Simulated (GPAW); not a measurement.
Crystal: EuMo.

```
Eu Mo
1.0
     3.53145    0.00000    0.00000
     0.00000    3.53145    0.00000
     0.00000    0.00000    3.53145
Eu Mo
1 1
Cartesian
  1.7657 1.7657 1.7657
  0.0000 0.0000 0.0000
```

The cell was built by a generator and needn't be a form met in nature.

- Program: GPAW 26.7.0
- Task: relaxation of cell and atoms
- Functional: LDA
- Potentials or basis: the program's PAW data sets (release 1.2.1) made for this functional
- Cutoff: 800 eV
- Basis: pw
- k mesh: 6 × 6 × 6
- Occupations: fermi-dirac, width 0.05 eV
- Spin: collinear spin, ferromagnetic start
- Starting moments: [7.0, 1.0] μB

At the start: pressure -8.4 GPa; volume 22.02 Å³/atom.

Problem. Where does the relaxation end?

Solution. Over 5 steps the energy falls by 70.2 meV/atom and the volume is 19.62 Å³/atom (-10.9 %); space group Pm-3m (No. 221, to 0.05 Å); moment 6.14 μB per cell.

The path:
```
step  energy change (eV)  largest force (eV/Å)  pressure (GPa)  volume (Å³)
   1              0.0000                0.0000           -8.37        44.04
   2             -0.0521                0.0000           -7.00        42.97
   3             -0.1360                0.0000            1.82        38.52
   4             -0.1404                0.0000           -0.20        39.32
   5             -0.1404                0.0000            0.00        39.24
```

Final structure:
```yaml
crystal:
  lattice:
    - [3.39819, 0.00000, 0.00000]
    - [0.00000, 3.39819, 0.00000]
    - [0.00000, 0.00000, 3.39819]
  atoms:
    - { symbol: Eu, position: [0.50000, 0.50000, 0.50000] }
    - { symbol: Mo, position: [0.00000, 0.00000, 0.00000] }
```

Caveat: one-centre terms of the f shell are cut off; each step starts from the last one's moments, so a moment once lost doesn't come back; the real-space grid changes only in steps as the cell moves; without U or exact exchange the f levels are misplaced, which can close gaps and shift moments and volumes.

Timing: the LDA cell relaxation behind this (2 atoms in its input) took 6.3 min on one thread of Arm Neoverse V2. The host was shared with other jobs.
